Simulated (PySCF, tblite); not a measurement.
**C₆H₉BF₂Se: geometry, infrared bands and NMR shifts**

Wanted: the infrared bands and NMR shifts of C₆H₉BF₂Se (`C=C[Se]C/C(C)=C\B(F)F`), by calculation.

The runs use tblite 0.8.0 and PySCF 2.14.0, with density-fitted response routines of our own; the level of theory stands in each step. All values are computed, except where a source is named. Atoms count from 0, in the outputs and in this text.

## 1. Starting geometry

19 atoms, charge 0, multiplicity 1; geometry from: force field or distance geometry start.

Bonds of the start (Å): C0–C1 1.35, C1–Se2 1.91, Se2–C3 1.95, C3–C4 1.51, C4–C5 1.52, C4–C6 1.34, C6–B7 1.59, B7–F8 1.44, B7–F9 1.44, C0–H10 1.08, C0–H11 1.09, C1–H12 1.07, C3–H13 1.11, C3–H14 1.12, C5–H15 1.11, C5–H16 1.11, C5–H17 1.10, C6–H18 1.09.

## 2. Optimising the geometry with GFN2-xTB

What the job is given:

```
{"job": {"kind": "relax", "xc": "GFN2-xTB", "basis": "xTB"}, "charge": 0, "multiplicity": 1}
C      3.335800    -0.781100     0.676000
C      2.824700    -0.310300    -0.478200
Se     1.426200     0.985800    -0.461300
C      0.053600    -0.400800    -0.507900
C     -1.327500     0.204700    -0.426600
C     -2.159000     0.270200    -1.695700
C     -1.863800     0.702700     0.701800
B     -1.186300     0.729800     2.139000
F     -1.922600     1.291000     3.241400
F      0.128400     0.203200     2.382800
H      4.121500    -1.515900     0.664300
H      2.937600    -0.431000     1.630400
H      3.216300    -0.670100    -1.405400
H      0.187000    -0.981100    -1.444800
H      0.197100    -1.122500     0.331600
H     -3.087600    -0.319300    -1.549100
H     -1.603400    -0.129300    -2.565800
H     -2.423300     1.320700    -1.912700
H     -2.864500     1.127400     0.672900
```

Started as:

```console
OMP_NUM_THREADS=1 python probes_run.py task.json out
```

This one command runs all jobs of the session in turn.

Log:

```text
step      E/eV     max force
  0    -852.11651    3.342
  1    -852.48806    2.207
  2    -852.65633    2.407
  3    -852.73127    0.638
  4    -852.75297    0.301
  5    -852.76328    0.235
  6    -852.76737    0.181
  7    -852.77167    0.140
  8    -852.77357    0.161
  9    -852.77547    0.109
 10    -852.77694    0.083
 11    -852.77795    0.081
 12    -852.77866    0.070
 13    -852.77931    0.059
 14    -852.77998    0.063
 15    -852.78070    0.071
 16    -852.78148    0.076
 17    -852.78234    0.093
 18    -852.78321    0.114
 19    -852.78400    0.092
 20    -852.78466    0.060
 21    -852.78524    0.052
 22    -852.78580    0.072
 23    -852.78638    0.086
 24    -852.78702    0.063
 25    -852.78773    0.057
 26    -852.78855    0.070
 27    -852.78949    0.104
 28    -852.79051    0.108
 29    -852.79152    0.086
 30    -852.79254    0.082
 31    -852.79372    0.105
 32    -852.79523    0.133
 33    -852.79701    0.134
 34    -852.79859    0.107
 35    -852.79981    0.091
 36    -852.80111    0.109
 37    -852.80306    0.153
 38    -852.80588    0.191
 39    -852.80942    0.203
 40    -852.81227    0.201
 41    -852.81534    0.192
 42    -852.81908    0.176
 43    -852.82456    0.198
 44    -852.82788    0.220
 45    -852.83288    0.296
 46    -852.83764    0.238
 47    -852.84196    0.174
 48    -852.84716    0.139
 49    -852.85202    0.231
 50    -852.85849    0.243
 51    -852.86135    0.448
 52    -852.87079    0.199
 53    -852.87855    0.247
 54    -852.88925    0.257
 55    -852.89581    0.244
 56    -852.90362    0.201
 57    -852.90775    0.214
 58    -852.91192    0.138
 59    -852.91491    0.112
 60    -852.91769    0.114
 61    -852.91958    0.113
 62    -852.92166    0.119
 63    -852.92354    0.091
 64    -852.92476    0.078
 65    -852.92553    0.058
 66    -852.92630    0.084
 67    -852.92748    0.082
 68    -852.92885    0.080
 69    -852.92998    0.071
 70    -852.93084    0.066
 71    -852.93176    0.082
 72    -852.93306    0.107
 73    -852.93491    0.124
 74    -852.93705    0.101
 75    -852.93914    0.103
 76    -852.94099    0.114
 77    -852.94265    0.118
 78    -852.94423    0.111
 79    -852.94577    0.096
 80    -852.94685    0.077
 81    -852.94747    0.053
 82    -852.94784    0.053
 83    -852.94838    0.056
 84    -852.94914    0.091
 85    -852.95009    0.099
 86    -852.95112    0.066
 87    -852.95228    0.089
 88    -852.95364    0.099
 89    -852.95521    0.109
 90    -852.95671    0.110
 91    -852.95800    0.113
 92    -852.95927    0.131
 93    -852.96044    0.124
 94    -852.96179    0.101
 95    -852.96311    0.077
 96    -852.96502    0.105
 97    -852.96603    0.107
 98    -852.96767    0.074
 99    -852.96858    0.059
100    -852.96941    0.080
101    -852.97017    0.099
102    -852.97087    0.078
103    -852.97141    0.039
104    -852.97179    0.040
105    -852.97216    0.052
106    -852.97273    0.061
107    -852.97343    0.062
108    -852.97405    0.045
109    -852.97453    0.057
110    -852.97481    0.054
111    -852.97529    0.053
112    -852.97565    0.060
113    -852.97599    0.038
114    -852.97614    0.026
115    -852.97630    0.029
116    -852.97648    0.029
117    -852.97663    0.030
118    -852.97685    0.033
119    -852.97710    0.033
120    -852.97736    0.042
121    -852.97768    0.056
122    -852.97810    0.068
123    -852.97863    0.064
124    -852.97913    0.045
125    -852.97951    0.040
126    -852.97981    0.048
127    -852.98009    0.051
128    -852.98042    0.047
129    -852.98087    0.047
130    -852.98144    0.055
131    -852.98189    0.048
132    -852.98226    0.034
133    -852.98252    0.038
134    -852.98277    0.031
135    -852.98302    0.049
136    -852.98326    0.040
137    -852.98341    0.035
138    -852.98351    0.027
139    -852.98362    0.022
140    -852.98384    0.029
141    -852.98415    0.035
142    -852.98447    0.029
143    -852.98469    0.036
144    -852.98485    0.030
145    -852.98501    0.031
146    -852.98523    0.030
147    -852.98539    0.022
148    -852.98548    0.051
149    -852.98558    0.037
150    -852.98573    0.022
151    -852.98590    0.021
152    -852.98607    0.025
153    -852.98622    0.030
154    -852.98634    0.035
155    -852.98645    0.034
156    -852.98657    0.032
157    -852.98671    0.028
158    -852.98685    0.029
159    -852.98697    0.029
160    -852.98709    0.025
161    -852.98719    0.024
162    -852.98726    0.018
163    -852.98732    0.017
164    -852.98736    0.014
165    -852.98742    0.016
166    -852.98750    0.020
167    -852.98760    0.021
168    -852.98769    0.022
169    -852.98776    0.024
170    -852.98782    0.023
171    -852.98788    0.017
172    -852.98794    0.017
173    -852.98799    0.015
174    -852.98802    0.016
175    -852.98806    0.014
176    -852.98810    0.016
177    -852.98816    0.013
178    -852.98822    0.018
179    -852.98829    0.018
180    -852.98837    0.024
181    -852.98848    0.031
182    -852.98862    0.036
183    -852.98881    0.046
184    -852.98900    0.036
185    -852.98929    0.052
186    -852.98955    0.049
187    -852.98987    0.051
188    -852.99085    0.085
189    -852.99130    0.072
190    -852.99223    0.078
191    -852.99270    0.099
192    -852.99324    0.092
193    -852.99382    0.044
194    -852.99445    0.073
195    -852.99495    0.062
196    -852.99535    0.046
197    -852.99562    0.070
198    -852.99595    0.049
199    -852.99629    0.061
200    -852.99675    0.067
201    -852.99754    0.066
202    -852.99807    0.112
203    -852.99881    0.059
204    -852.99953    0.053
205    -853.00019    0.137
206    -853.00142    0.061
207    -853.00307    0.080
208    -853.00437    0.144
209    -853.00565    0.068
210    -853.00641    0.066
211    -853.00306    0.421
212    -853.00598    0.135
213    -853.00532    0.194
214    -853.00800    0.042
215    -853.00832    0.061
216    -853.00869    0.059
217    -853.00915    0.093
218    -853.00933    0.040
219    -853.00945    0.024
220    -853.00955    0.039
221    -853.00965    0.032
222    -853.00975    0.037
223    -853.00985    0.023
224    -853.01001    0.023
225    -853.01021    0.027
226    -853.01042    0.031
227    -853.01067    0.034
228    -853.01093    0.031
229    -853.01117    0.033
230    -853.01135    0.034
231    -853.01148    0.036
232    -853.01163    0.028
233    -853.01175    0.025
234    -853.01187    0.025
235    -853.01196    0.024
236    -853.01206    0.032
237    -853.01216    0.031
238    -853.01229    0.045
239    -853.01243    0.034
240    -853.01258    0.035
241    -853.01276    0.028
242    -853.01301    0.034
243    -853.01336    0.047
244    -853.01386    0.060
245    -853.01451    0.058
246    -853.01410    0.159
247    -853.01565    0.050
248    -853.01617    0.056
249    -853.01722    0.089
250    -853.01767    0.058
251    -853.01823    0.048
252    -853.01884    0.037
253    -853.01899    0.029
254    -853.01910    0.047
255    -853.01924    0.024
256    -853.01942    0.021
257    -853.01956    0.025
258    -853.01970    0.034
259    -853.01980    0.031
260    -853.01990    0.028
261    -853.02002    0.024
262    -853.02014    0.033
263    -853.02025    0.048
264    -853.02036    0.036
265    -853.02048    0.023
266    -853.02058    0.016
267    -853.02067    0.021
268    -853.02077    0.016
269    -853.02079    0.039
270    -853.02087    0.017
271    -853.02092    0.013
272    -853.02101    0.021
273    -853.02103    0.016
274    -853.02105    0.013
275    -853.02108    0.009
```

The steps of the relaxation: (not every step is listed)

| step | energy from step 0 (eV) | largest force (eV/Å) |
| --- | --- | --- |
| 0 | 0.0000 | 3.3422 |
| 1 | -0.3716 | 2.2073 |
| 2 | -0.5398 | 2.4066 |
| 3 | -0.6148 | 0.6383 |
| 4 | -0.6365 | 0.3007 |
| 5 | -0.6468 | 0.2353 |
| 6 | -0.6509 | 0.1813 |
| 7 | -0.6552 | 0.1404 |
| 8 | -0.6571 | 0.1610 |
| 34 | -0.6821 | 0.1074 |
| 60 | -0.8012 | 0.1140 |
| 86 | -0.8346 | 0.0665 |
| 112 | -0.8591 | 0.0604 |
| 138 | -0.8670 | 0.0275 |
| 164 | -0.8709 | 0.0142 |
| 190 | -0.8757 | 0.0783 |
| 216 | -0.8922 | 0.0587 |
| 242 | -0.8965 | 0.0344 |
| 268 | -0.9043 | 0.0162 |
| 270 | -0.9044 | 0.0173 |
| 271 | -0.9044 | 0.0130 |
| 272 | -0.9045 | 0.0214 |
| 273 | -0.9045 | 0.0163 |
| 274 | -0.9045 | 0.0134 |
| 275 | -0.9046 | 0.0091 |

Distances of close pairs at the start and the end, largest changes first:

| bond | before (Å) | after (Å) | change (Å) |
| --- | --- | --- | --- |
| B7–F8 | 1.440 | 1.324 | -0.116 |
| B7–F9 | 1.437 | 1.327 | -0.110 |
| C6–B7 | 1.589 | 1.538 | -0.051 |
| Se2–C3 | 1.952 | 1.986 | +0.035 |
| C3–H14 | 1.116 | 1.087 | -0.029 |
| C0–C1 | 1.347 | 1.321 | -0.026 |
| C4–C5 | 1.519 | 1.493 | -0.026 |
| C3–C4 | 1.510 | 1.488 | -0.023 |

The next job starts from the end point, and lists it.

## 3. Infrared spectrum with GFN2-xTB

What the job is given:

```
{"job": {"kind": "ir", "xc": "GFN2-xTB", "basis": "xTB"}, "charge": 0, "multiplicity": 1}
C      2.426557     0.163155     0.518601
C      2.515586    -0.311882    -0.710884
Se     1.176199    -1.203833    -1.707499
C     -0.376756    -1.235481    -0.469449
C     -1.058630     0.080002    -0.336475
C     -1.569340     0.662520    -1.612784
C     -1.230468     0.704817     0.842786
B     -0.848759     0.245675     2.260377
F     -1.016167     1.048868     3.299029
F     -0.370588    -0.944231     2.600874
H      3.268936     0.647579     0.982722
H      1.532477     0.091269     1.111582
H      3.424779    -0.233009    -1.292590
H     -1.045164    -1.961172    -0.940627
H     -0.019931    -1.635763     0.476550
H     -2.275432    -0.026048    -2.077026
H     -0.745121     0.802111    -2.313393
H     -2.059693     1.617297    -1.449077
H     -1.738289     1.662182     0.809823
```

Log:

```text
mode    cm-1     km/mol
  1      19.1      1.16
  2      39.1      0.83
  3      61.3      1.00
  4      81.2      0.40
  5      87.1      0.32
  6     124.0      0.76
  7     153.7      1.63
  8     180.4      1.12
  9     184.1      1.74
 10     280.8      0.51
 11     334.1      6.05
 12     344.8      2.94
 13     429.3      6.26
 14     458.3     19.78
 15     513.1     35.56
 16     524.7      4.40
 17     543.6     39.90
 18     557.7     10.05
 19     623.7     15.02
 20     778.5      1.34
 21     809.1      9.44
 22     853.5     12.67
 23     861.9     33.82
 24     901.4     34.02
 25     973.1     20.97
 26     985.4      8.66
 27    1011.2     16.33
 28    1019.1     16.04
 29    1110.5      0.56
 30    1157.9     48.34
 31    1181.2     42.69
 32    1226.3     23.73
 33    1249.2    367.74
 34    1270.0    379.25
 35    1341.8    134.64
 36    1384.6      7.89
 37    1392.3     26.25
 38    1413.8      3.74
 39    1458.1     15.28
 40    1463.5     20.88
 41    1639.3     48.00
 42    1643.6    245.33
 43    2944.6      7.12
 44    2991.7     14.67
 45    3009.6     12.53
 46    3022.2      2.20
 47    3038.2     13.62
 48    3047.7     17.43
 49    3060.8     29.62
 50    3104.7     10.97
 51    3147.4     20.25
```

Which atoms move in the most intense modes:

| cm⁻¹ | km/mol | atoms |
| --- | --- | --- |
| 544 | 39.9 | B7 30 %, F8 21 %, F9 12 %, C6 11 % |
| 1158 | 48.3 | H18 23 %, C4 19 %, H13 17 %, C3 11 % |
| 1181 | 42.7 | H14 51 %, H13 17 % |
| 1249 | 367.7 | B7 50 %, C4 19 %, F8 11 % |
| 1270 | 379.2 | B7 62 %, F9 12 %, H18 10 % |
| 1342 | 134.6 | H18 38 %, C4 24 %, B7 13 %, C6 11 % |
| 1639 | 48.0 | C0 29 %, C1 26 %, C4 21 %, C6 17 % |
| 1644 | 245.3 | C4 31 %, C6 25 %, C0 19 %, C1 18 % |

## 4. NMR shieldings: PBE0/pcSseg-1

The job, as its differences from that of step 3:

```diff
@@ -1,2 +1,2 @@
-{"job": {"kind": "ir", "xc": "GFN2-xTB", "basis": "xTB"}, "charge": 0, "multiplicity": 1}
+{"job": {"kind": "nmr", "xc": "PBE0", "basis": "pcSseg-1"}, "charge": 0, "multiplicity": 1}
 C      2.426557     0.163155     0.518601
```

With the program's defaults for keys left out, this is: GIAO PBE0/pcSseg-1 NMR shielding, non-relativistic, gas phase.

Log:

```text
coarse grid: 76440 points
cycle   1  E = -2859.0356889668  dE =  1.794e-01  |g| = 9.640e-01  |ddm| = 4.160e+00
cycle   2  E = -2858.9792715903  dE =  5.642e-02  |g| = 1.027e+00  |ddm| = 1.149e+00
cycle   3  E = -2859.1334674693  dE = -1.542e-01  |g| = 1.730e-01  |ddm| = 8.010e-01
cycle   4  E = -2859.1385228754  dE = -5.055e-03  |g| = 6.130e-02  |ddm| = 2.053e-01
cycle   5  E = -2859.1394558182  dE = -9.329e-04  |g| = 2.005e-02  |ddm| = 6.963e-02
cycle   6  E = -2859.1395416887  dE = -8.587e-05  |g| = 4.157e-03  |ddm| = 1.595e-02
cycle   7  E = -2859.1395456320  dE = -3.943e-06  |g| = 1.080e-03  |ddm| = 4.360e-03
final grid: 163088 points
cycle   8  E = -2859.1394867212  dE =  1.944e-07  |g| = 1.492e-03  |ddm| = 3.544e-03
cycle   9  E = -2859.1394858087  dE =  9.125e-07  |g| = 2.417e-03  |ddm| = 3.609e-03
cycle  10  E = -2859.1394872892  dE = -1.481e-06  |g| = 2.749e-04  |ddm| = 2.191e-03
cycle  11  E = -2859.1394873091  dE = -1.986e-08  |g| = 4.270e-05  |ddm| = 3.047e-04
cycle  12  E = -2859.1394873094  dE = -3.156e-10  |g| = 8.107e-06  |ddm| = 3.911e-05
converged SCF energy = -2859.1394873094

GIAO shielding tensors (ppm)
atom      isotropic    diamagn.    paramagn.     s11        s22        s33       span
  0 C       65.683     256.698    -191.015    -46.934     70.474    173.508    220.442
  1 C       44.352     255.952    -211.600    -64.805     56.242    141.619    206.424
  2 Se    1416.269    2999.079   -1582.810   1069.961   1440.232   1738.614    668.653
  3 C      147.425     248.876    -101.452    124.350    153.696    164.228     39.879
  4 C        5.324     261.363    -256.039   -118.164    -23.557    157.693    275.857
  5 C      156.703     246.810     -90.107    138.107    146.977    185.025     46.918
  6 C       65.840     255.766    -189.926    -29.656     78.191    148.985    178.642
  7 B       77.428     194.235    -116.807     62.712     81.204     88.368     25.655
  8 F      247.140     465.903    -218.763     96.258    295.197    349.964    253.706
  9 F      255.664     471.293    -215.630    105.799    290.151    371.041    265.242
 10 H       25.933      28.763      -2.831     23.339     24.674     29.784      6.445
 11 H       26.370      35.482      -9.112     21.932     26.281     30.896      8.965
 12 H       25.284      29.319      -4.036     22.129     24.379     29.344      7.216
 13 H       28.825      30.860      -2.035     23.640     26.974     35.861     12.221
 14 H       26.603      32.369      -5.767     20.724     24.893     34.190     13.466
 15 H       29.853      28.483       1.370     26.020     28.080     35.459      9.439
 16 H       28.138      29.693      -1.555     21.671     30.914     31.830     10.160
 17 H       29.827      30.079      -0.253     25.688     28.631     35.161      9.473
 18 H       25.944      32.527      -6.584     23.170     24.494     30.168      6.997
```

Wall time 2.4 min (1 thread of Arm Neoverse N1, shared host); peak memory 1.1 GiB.

The references, computed at this level on geometries of the same kind, shield at (ppm): 1H TMS 31.72, 13C TMS 186.9, 19F CFCl3 170.9, 11B BF3·OEt2 100.1, 77Se Me2Se 1758. Their shielding less the atom's gives the shift. The references are single molecules in the gas phase, so shifts against H2O, NH3, PH3, H3PO4 or CFCl3 are not on the usual liquid scales and can be off by tens of ppm. Atoms listed in one row are averaged.

| atoms | environment | σ (ppm) | δ (ppm) |
| --- | --- | --- | --- |
| C4 | fully substituted alkene carbon | 5.3 | 181.6 |
| C1 | alkene CH | 44.4 | 142.6 |
| C0 | terminal =CH2 carbon | 65.7 | 121.2 |
| C6 | alkene CH | 65.8 | 121.1 |
| C3 | allylic sp3 CH2 bonded to Se | 147.4 | 39.5 |
| C5 | allylic methyl carbon | 156.7 | 30.2 |
| H12 | hydrogen on an alkene CH | 25.28 | 6.43 |
| H10 | hydrogen on a terminal =CH2 carbon | 25.93 | 5.78 |
| H18 | hydrogen on an alkene CH | 25.94 | 5.77 |
| H11 | hydrogen on a terminal =CH2 carbon | 26.37 | 5.35 |
| H13, H14 | hydrogen on an allylic sp3 CH2 bonded to Se | 27.71 | 4.00 |
| H15, H16, H17 | hydrogen on an allylic methyl carbon | 29.27 | 2.44 |
| Se2 | selenium bonded to 2 C | 1416 | 342 |
| B7 | boron bonded to C, 2 F | 77.4 | 22.6 |
| F8, F9 | fluorine bonded to B | 251.4 | -80.5 |

The run also stored atomic charges by several schemes (e):

| atoms | Mulliken | IAO | Hirshfeld | ESP fit |
| --- | --- | --- | --- | --- |
| C0 | -0.15 | -0.33 | -0.12 | -0.39 |
| C1 | -0.28 | -0.28 | -0.08 | -0.20 |
| Se2 | -0.01 | 0.20 | 0.08 | -0.04 |
| C3 | -0.25 | -0.38 | -0.08 | -0.64 |
| C4 | -0.32 | 0.10 | 0.05 | 0.47 |
| C5 | -0.13 | -0.43 | -0.12 | -0.35 |
| C6 | -0.28 | -0.38 | -0.15 | -0.71 |
| B7 | 0.77 | 0.69 | 0.29 | 0.79 |
| F8, F9 | -0.30 | -0.32 | -0.14 | -0.31 |

Mayer bond orders: C0–C1 1.92, C1–Se2 1.05, Se2–C3 1.02, C3–C4 1.02, C4–C5 1.06, C4–C6 1.79, C6–B7 1.02, B7–F8 1.12, B7–F9 1.04.

Orbitals, density, ELF and potential are computed afterwards from the orbital file.

Frontier orbitals at PBE0/pcSseg-1, with the share of their density that lies nearest to each atom:

| orbital | energy (eV) | lies on |
| --- | --- | --- |
| HOMO | -6.30 | Se2 59 %; C0 18 %; C1 7 % |
| LUMO | -1.62 | C4 29 %; B7 20 %; C6 15 % |

ELF in a plane through or near 7 of the atoms.

Ten even steps from '0' (0.00) to '9' (1.00):
```
0000000000000000000000000000
0000000000000000000000000000
0000000000112210000000000000
0000000002578752000000000000
0000000003774872000000000000
0000000000378741000000000000
0000000011463220001000000000
0000000146579850189412200000
0000000156156630899757730000
0000000004788620487427620000
0000000126625410027775100000
0000002551662001254637510000
0000016872661036667599981000
0000027876882168852389991000
0000001111420279861002300000
0000000000000257641000000000
0000000000000000000000000000
0000000000000000000000000000
0000000000000000000000000000
0000000000000000000000000000
```
The map spans 11.7 Å across and 12.2 Å up, centred on the molecule. Atoms in the plane (x, y in Å): C0 (2.4, 0.2), C1 (2.4, -1.1), C5 (-1.9, -1.3), C6 (-1.2, 1.1), F8 (-0.6, 3.5), H11 (1.7, 0.9), H12 (3.2, -1.8).

On the surface of density 0.002 e/bohr³ the electrostatic potential runs from -0.83 V near F8 to 1.32 V near B7.

## 5. Summary of results

```
                                                                 quantity                                       value
                                strongest single infrared mode (GFN2-xTB)                       1270 cm⁻¹, 379 km/mol
                                             zero-point energy (GFN2-xTB)                               85.8 kcal/mol
                                   13C shifts against TMS (PBE0/pcSseg-1)  181.6, 142.6, 121.2, 121.1, 39.5, 30.2 ppm
   1H shifts against TMS (PBE0/pcSseg-1, means over atoms taken as alike)      6.43, 5.78, 5.77, 5.35, 4.00, 2.44 ppm
                                77Se shifts against Me2Se (PBE0/pcSseg-1)                                     342 ppm
                              11B shifts against BF3·OEt2 (PBE0/pcSseg-1)                                    22.6 ppm
19F shifts against CFCl3 (PBE0/pcSseg-1, means over atoms taken as alike)                                   -80.5 ppm
                                    surface potential, least and greatest                          -0.83 V and 1.32 V
```

What this shows: Relaxing lowered the energy by 0.905 eV in 275 steps; the close pair that moved most is B7–F8, from 1.440 to 1.324 Å. No mode is imaginary among the 51: a minimum at this level. The strongest single mode, at 1270 cm⁻¹, moves mainly B7. GFN2-xTB is a fitted tight-binding method: band positions and strengths are rough. Its intensities can rank the bands wrongly. At PBE0/pcSseg-1: The largest span, 669 ppm, is at Se2, where the paramagnetic term is -1583 ppm. By nearest atom (PBE0/pcSseg-1), the HOMO sits on Se2 59 %; C0 18 % and the LUMO on C4 29 %; B7 20 %. Spin-orbit coupling is left out, which matters for shieldings and couplings at and beside the heavy atoms.
